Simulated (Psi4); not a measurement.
**C2F6 (hexafluoroethane): B3LYP/6-31G(d) (Cartesian functions)**

Aim: the vertical singlet–triplet gap of C2F6 (hexafluoroethane) at B3LYP/6-31G* (Cartesian functions), from 2 runs. Input form: a Python script.

Program for the calculation: Psi4 1.11.

## (1) Starting point

C2F6: 8 atoms, total charge 0, spin state singlet. As SMILES, `FC(F)(F)C(F)(F)F`. Geometry: relaxed at PBE0-D4/def2-TZVP.

Bond lengths: F1–C2 1.325 Å, C2–F3 1.325 Å, C2–F4 1.325 Å, C2–C5 1.549 Å, C5–F6 1.325 Å, C5–F7 1.325 Å, C5–F8 1.325 Å. Some angles: F1–C2–F3 109.1°, F1–C2–F4 109.1°, F1–C2–C5 109.8°, F3–C2–F4 109.1°, F3–C2–C5 109.8°, F4–C2–C5 109.8°, C2–C5–F6 109.8°, C2–C5–F7 109.8°, C2–C5–F8 109.8°, F6–C5–F7 109.1°.

## (2) A single-point energy at B3LYP/6-31G(d) (Cartesian functions)

The input, run.py:

```python
import psi4

psi4.set_memory(2200000000)
psi4.set_num_threads(1)
psi4.set_output_file('run.log', False)

geom = psi4.geometry("""
0 1
F
C 1 1.325084
F 2 1.32509 1 109.13652
F 2 1.325058 1 109.13688 3 119.19067
C 2 1.549152 4 109.80657 1 -120.4058
F 5 1.325081 2 109.80115 4 -179.72635
F 5 1.325069 6 109.13764 2 -120.40489
F 5 1.325074 7 109.13672 6 119.18999
symmetry c1
""")

psi4.set_options({
    'basis': '6-31G*',
    'puream': False,
    'e_convergence': 1e-09,
    'd_convergence': 1e-08,
    'scf_type': 'pk',
    'dft_radial_points': 99,
    'dft_spherical_points': 590,
})

e = psi4.energy("b3lyp", molecule=geom)
print(f'b3lyp energy: {e:.10f} Eh')
for k, v in sorted(psi4.core.scalar_variables().items()):
    print(f'{k:45s} {v:18.10f}')
```

The run is started by

```
$ python run.py
```

run.log:

```text
[...]
  Running in c1 symmetry.
[...]
  Nuclear repulsion =  464.042403144089917
[...]
  Multiplicity = 1
[...]
  Nalpha       = 33
  Nbeta        = 33
[...]
    Number of basis functions: 120
[...]
   @RKS iter   1:  -675.14144458056057   -4.87466e-02   5.19876e-03 DIIS/ADIIS
[...]
   @RKS iter  10:  -675.25388642298424    0.00000e+00   8.14056e-10 DIIS
[...]
    Orbital Energies [Eh]
    ---------------------
    Doubly Occupied:
       1A    -24.756529     2A    -24.756523     3A    -24.756521
       4A    -24.756518     5A    -24.756515     6A    -24.756513
       7A    -10.463653     8A    -10.463471     9A     -1.357628
      10A     -1.333987    11A     -1.259765    12A     -1.259760
      13A     -1.249221    14A     -1.249216    15A     -0.793064
      16A     -0.698432    17A     -0.649047    18A     -0.631904
      19A     -0.631902    20A     -0.602996    21A     -0.602995
      22A     -0.506275    23A     -0.493977    24A     -0.493976
      25A     -0.482424    26A     -0.482424    27A     -0.463733
      28A     -0.463732    29A     -0.439233    30A     -0.439231
      31A     -0.432180    32A     -0.425404    33A     -0.383835
[...]
  @RKS Final Energy:  -675.25388642298424
   => Energetics <=
    Nuclear Repulsion Energy =            464.0424031440899171
    One-Electron Energy =               -1861.2912611787783135
    Two-Electron Energy =                 781.5677309180676957
    DFT Exchange-Correlation Energy =     -59.5727593063633734
    Empirical Dispersion Energy =           0.0000000000000000
    VV10 Nonlocal Energy =                  0.0000000000000000
    Total Energy =                       -675.2538864229842375
[...]
 Multipole Moments:
 ------------------------------------------------------------------------------------
     Multipole            Electronic (a.u.)      Nuclear  (a.u.)        Total (a.u.)
 ------------------------------------------------------------------------------------
 L = 1.  Multiply by 2.5417464519 to convert [e a0] to [Debye]
 Dipole X            :          0.0000427            0.0000161            0.0000588
 Dipole Y            :          0.0000520            0.0000193            0.0000713
 Dipole Z            :          0.0000390            0.0000120            0.0000510
 Magnitude           :                                                    0.0001056
[...]
```

The script printed:

```text
b3lyp energy: -675.2538864230 Eh
CURRENT ENERGY                                   -675.2538864230
CURRENT REFERENCE ENERGY                         -675.2538864230
DD SOLVATION ENERGY                                 0.0000000000
DFT FUNCTIONAL TOTAL ENERGY                      -675.2538864230
DFT TOTAL ENERGY                                 -675.2538864230
DFT VV10 ENERGY                                     0.0000000000
DFT XC ENERGY                                     -59.5727593064
GRID ELECTRONS ALPHA                               32.9999999374
GRID ELECTRONS BETA                                32.9999999374
GRID ELECTRONS TOTAL                               65.9999998748
NUCLEAR REPULSION ENERGY                          464.0424031441
ONE-ELECTRON ENERGY                             -1861.2912611788
PCM POLARIZATION ENERGY                             0.0000000000
PE ENERGY                                           0.0000000000
SCF ITERATION ENERGY                             -675.2538864230
SCF ITERATIONS                                     10.0000000000
SCF TOTAL ENERGY                                 -675.2538864230
TWO-ELECTRON ENERGY                               781.5677309181
XC GRID RADIAL POINTS                              99.0000000000
XC GRID SPHERICAL POINTS                          590.0000000000
XC GRID TOTAL POINTS                           439379.0000000000
```

Run time: 15 s. Hardware: 1 thread of Intel Xeon 6975P-C (Granite Rapids), shared host; peak memory 0.79 GiB.

## (3) The triplet: energy and gradient at UB3LYP/6-31G(d) (Cartesian functions)

The input, job.py:

```python
import psi4

psi4.set_memory(2200000000)
psi4.set_num_threads(1)
psi4.set_output_file('c2f6.out', False)

m = psi4.geometry("""
0 3
F      1.065570    -0.767260     1.152000
C      0.662650    -0.397300    -0.054910
F      1.596070     0.361280    -0.610920
F      0.478560    -1.476610    -0.801220
C     -0.662670     0.397270     0.054890
F     -0.477000     1.479670     0.796360
F     -1.068680     0.762200    -1.152500
F     -1.594500    -0.359250     0.616310
symmetry c1
""")

psi4.set_options({
    'reference': 'uks',
    'puream': False,
    'e_convergence': 1e-09,
    'd_convergence': 1e-08,
    'scf_type': 'pk',
    'dft_radial_points': 99,
    'dft_spherical_points': 590,
    'maxiter': 100,
})

e, wfn = psi4.gradient("b3lyp/6-31G*", return_wfn=True)
psi4.oeprop(wfn, "DIPOLE", "QUADRUPOLE", "LOWDIN_CHARGES")
print('gradient / Eh bohr^-1')
print(e.np.round(6))
print(f'energy = {wfn.energy():.10f} Eh')
```

The run is started by

```
$ python job.py
```

c2f6.out, cut to the lines that bear on the results:

```text
[...]
  Running in c1 symmetry.
[...]
  Nuclear repulsion =  464.042411859137815
[...]
  Multiplicity = 3
[...]
  Nalpha       = 34
  Nbeta        = 32
[...]
    Number of basis functions: 120
[...]
   @UKS iter   1:  -674.77081599718451    3.21883e-01   4.50431e-03 DIIS/ADIIS
[...]
   @UKS iter  40:  -674.85631221829635   -1.68370e-10   9.55153e-09 DIIS
[...]
   @S^2 Observed:                2.002811699E+00
[...]
  @UKS Final Energy:  -674.85631221829635
   => Energetics <=
    Nuclear Repulsion Energy =            464.0424118591378146
    One-Electron Energy =               -1861.0174405323884912
    Two-Electron Energy =                 781.6683256055798665
    DFT Exchange-Correlation Energy =     -59.5496091506256562
    Empirical Dispersion Energy =           0.0000000000000000
    VV10 Nonlocal Energy =                  0.0000000000000000
    Total Energy =                       -674.8563122182963525
[...]
  -Total Gradient:
     Atom            X                  Y                   Z
    ------   -----------------  -----------------  -----------------
       1       -0.058027639763     0.010368462205    -0.078731812640
       2        0.094468632858     0.021814104679     0.042330463298
       3       -0.085581106456    -0.047603622039     0.011966417283
       4        0.013585978765     0.013556975818     0.012870078170
       5       -0.094878160227    -0.022689701994    -0.040944016858
       6       -0.013518287763    -0.013419079172    -0.013064566188
       7        0.058113805999    -0.009690627523     0.078310204425
       8        0.085835253180     0.047660762813    -0.012734899436
[...]
 Multipole Moments:
 ------------------------------------------------------------------------------------
     Multipole            Electronic (a.u.)      Nuclear  (a.u.)        Total (a.u.)
[...]
```

Standard output:

```text
gradient / Eh bohr^-1
[[-0.058028  0.010368 -0.078732]
 [ 0.094469  0.021814  0.04233 ]
 [-0.085581 -0.047604  0.011966]
 [ 0.013586  0.013557  0.01287 ]
 [-0.094878 -0.02269  -0.040944]
 [-0.013518 -0.013419 -0.013065]
 [ 0.058114 -0.009691  0.07831 ]
 [ 0.085835  0.047661 -0.012735]]
energy = -674.8563122183 Eh
```

Run time: 81 s. Hardware: 1 thread of Intel Xeon 6975P-C (Granite Rapids), shared host; peak memory 0.79 GiB.

## (4) Outcome

Level: B3LYP/6-31G* (Cartesian functions).

| quantity | value |
| --- | --- |
| singlet: total energy | -675.25389 Eh |
| singlet: dipole moment | 0.00 D |
| singlet: HOMO energy | -10.44 eV |
| singlet: LUMO energy | 2.71 eV |
| singlet: HOMO–LUMO gap | 13.15 eV |
| triplet: total energy | -674.85631 Eh |
| triplet: dipole moment | 0.00 D |
| triplet: HOMO energy (highest over α and β) | 0.32 eV |
| triplet: ⟨S²⟩ | 2.003 |
| triplet: largest force on an atom | 5.440 eV/Å |
| vertical energy of the triplet above the singlet | 10.819 eV |

At this shape the triplet lies 10.82 eV (249 kcal/mol) above the singlet.
